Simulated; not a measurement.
A first try at an atomisation energy of FH4PSi, SMILES F[SiH2]P, using the program's Python interface.

`tae.py`:
```python
"""Energy to split FH4PSi into its atoms."""

from collections import Counter

import dft as az


def single_point(molecule, charge=0, unpaired=0):
    calc = molecule.calculation().basis(gaussian="def2-SVPD").functional("hf")
    if charge:
        calc = calc.charge(charge)
    if unpaired:
        calc = calc.spin("collinear", total=unpaired)
    return calc.run().report()["free_energy_ev"]

geometry_ang = [
    ("F", (-2.0339, -0.0289, 0.2642)),
    ("Si", (-0.6698, -0.2229, -0.4582)),
    ("P", (0.8804, -0.2486, 1.0792)),
    ("H", (-0.6013, -1.5008, -1.1908)),
    ("H", (-0.3873, 0.891, -1.4099)),
    ("H", (0.8313, 1.1322, 1.4435)),
    ("H", (2.0419, -0.09, 0.2264)),
]
geometry = az.Crystal.molecule()
for symbol, xyz in geometry_ang:
    geometry = geometry.atom(symbol, xyz)

# Hund ground states
unpaired = {"F": 1, "Si": 2, "P": 3, "H": 1}
counts = Counter(site.symbol for site in geometry.cartesian_sites)
atom_energy = {s: single_point(az.Crystal.molecule().atom(s, (0, 0, 0)), 0, unpaired[s]) for s in counts}
whole = single_point(geometry, 0, 0)
for s, e in atom_energy.items():
    print(f"{s:2s} x{counts[s]}  {e:14.5f} eV")
print(f"FH4PSi: {whole:.5f} eV")
split = sum(counts[s] * e for s, e in atom_energy.items()) - whole
print(f"atomisation energy (no zero-point term): {split:.3f} eV, {split / sum(counts.values()):.3f} eV an atom")
```

Output of `python tae.py`:
```text
Traceback (most recent call last):
  File "tae.py", line 32, in <module>
    atom_energy = {s: single_point(az.Crystal.molecule().atom(s, (0, 0, 0)), 0, unpaired[s]) for s in counts}
                      ~~~~~~~~~~~~^^^^^^^^^^^^^^^^^^^^^^^^^^^^^^^^^^^^^^^^^^^^^^^^^^^^^^^^^^
  File "tae.py", line 14, in single_point
    return calc.run().report()["free_energy_ev"]
           ~~~~~~~~~~~~~~~~~^^
TypeError: 'dict' object is not callable
```

Find the fault and give the corrected script.

The fault: report is a dict, not a method. Mended:

```diff
--- before
+++ after
@@ -13,3 +13,3 @@
         calc = calc.spin("collinear", total=unpaired)
-    return calc.run().report()["free_energy_ev"]
+    return calc.run().report["free_energy_ev"]
```

The mended script runs so:

Output of `python tae.py`:
```text
F  x1     -2701.80749 eV
Si x1     -7857.40309 eV
P  x1     -9268.14477 eV
H  x4       -13.58606 eV
FH4PSi: -19897.49133 eV
atomisation energy (no zero-point term): 15.792 eV, 2.256 eV an atom
```

Caveats:
- Total energies depend on the basis set; only differences at equal settings carry meaning.
- The geometry is a force-field or estimated start, not a minimum of this method, and the basis set is short of its limit. All parts are taken at fixed geometry, without zero-point energy.
- Hartree-Fock leaves correlation out, so bond, atomisation and ionisation energies come out well too low.
- Hardware and time: 1.1 s on 1 thread of Intel(R) Xeon(R) 6975P-C (Granite Rapids) (shared host), peak memory 0.23 GiB.

(Lines on the test bed's own set-up are left out of the output.)
